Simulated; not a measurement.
# C2H6AlB: atomisation energy

How much energy holds C2H6AlB together? A script is to give an atomisation energy; the system is C2H6AlB.

Computed with an electronic-structure code through its Python package. Level of theory: B3LYP/def2-SVPD.

**1. Starting point**

Bond lengths: Al1–B2 1.998 Å, B2–C3 1.591 Å, B2–C4 1.660 Å, C3–C4 1.499 Å, Al1–H5 1.630 Å, Al1–H6 1.660 Å, C3–H7 1.085 Å, C3–H8 1.157 Å, C4–H9 1.052 Å, C4–H10 1.167 Å. Angles (14 of 18 angles, heavy atoms first): Al1–B2–C3 151.7°, Al1–B2–C4 153.4°, C3–B2–C4 54.9°, B2–C3–C4 64.9°, B2–C4–C3 60.2°, B2–Al1–H5 122.5°, B2–Al1–H6 121.2°, B2–C3–H7 116.4°, B2–C3–H8 113.5°, C4–C3–H7 117.0°, C4–C3–H8 109.7°, B2–C4–H9 115.7°, B2–C4–H10 108.5°, C3–C4–H9 122.3°.

The script holds or builds the structure itself.

**2. Script**

run_tae.py reads:

```python
from collections import Counter

import dft as az


def energy_of(molecule, charge=0, unpaired=0):
    calc = molecule.calculation().basis(gaussian="def2-SVPD").functional("B3LYP")
    if charge:
        calc = calc.charge(charge)
    if unpaired:
        calc = calc.spin("collinear", total=unpaired)
    return calc.run().report["free_energy_ev"]

c2h6alb = (
    az.Crystal.molecule()
    .atom("Al", (-1.4859, 1.1964, -1.063))
    .atom("B", (-0.1344, 0.0915, -0.0907))
    .atom("C", (0.7226, -1.2371, 0.087))
    .atom("C", (1.0101, -0.1575, 1.0863))
    .atom("H", (-2.245, 0.6689, -2.4051))
    .atom("H", (-1.907, 2.709, -0.525))
    .atom("H", (0.1896, -2.1111, 0.4452))
    .atom("H", (1.6024, -1.3214, -0.6597))
    .atom("H", (1.8667, 0.4503, 1.0262))
    .atom("H", (0.464, -0.3402, 2.1019))
)

unpaired = {"Al": 1, "B": 1, "C": 2, "H": 1}
counts = Counter(site.symbol for site in c2h6alb.cartesian_sites)
atom_energy = {s: energy_of(az.Crystal.molecule().atom(s, (0, 0, 0)), 0, unpaired[s]) for s in counts}
whole = energy_of(c2h6alb, 0, 0)
for s, e in atom_energy.items():
    print(f"{s:2s} x{counts[s]}  {e:14.5f} eV")
print(f"C2H6AlB: {whole:.5f} eV")
split = sum(counts[s] * e for s, e in atom_energy.items()) - whole
print(f"atomisation energy (no zero-point term): {split:.3f} eV, {split / sum(counts.values()):.3f} eV an atom")
```

**3. Running it**

Run with:

```bash
python run_tae.py
```

The program printed:

```text
Al x1     -6593.38314 eV
B  x1      -670.35971 eV
C  x2     -1028.99694 eV
H  x6       -13.63995 eV
C2H6AlB: -9438.87456 eV
atomisation energy (no zero-point term): 35.298 eV, 3.530 eV an atom
```

It took 6.1 s on 1 thread of Arm Neoverse V2, shared host; peak memory 0.25 GiB.

Lines on the test bed's own set-up are left out of the output.

**4. The engine's runs**

From the records of these 5 runs:

```
run   system  unpaired or total moment  energy (eV)  <S²>  SCF cycles  CPU time (s)
  1       Al                         1   -6593.3831  0.75          40          0.71
  2        B                         1    -670.3597  0.75          12          0.16
  3        C                         2   -1028.9969  2.00          11          0.11
  4        H                         1     -13.6399  0.75           7          0.05
  5  C2H6AlB                   not set   -9438.8746  0.00          18           4.7
```

Totals carry meaning only in balanced differences at one level of theory.

**5. Outcome**

| quantity | value |
| --- | --- |
| atomisation energy, no zero point | 35.298 eV |
| runs compared | 5 |

**Reading.** Zero-point motion and spin-orbit terms of the atoms are left out, and both would lower it. 35.298 eV from the electronic energies, without the zero-point term. What to keep in mind:
- The geometry is a force-field or estimated start, not a minimum of this method, and the basis set is short of its limit. All parts are taken at fixed geometry, without zero-point energy.
- b3lyp holds the VWN-RPA fit, as in Gaussian; the form of ORCA and Turbomole is b3lyp5.
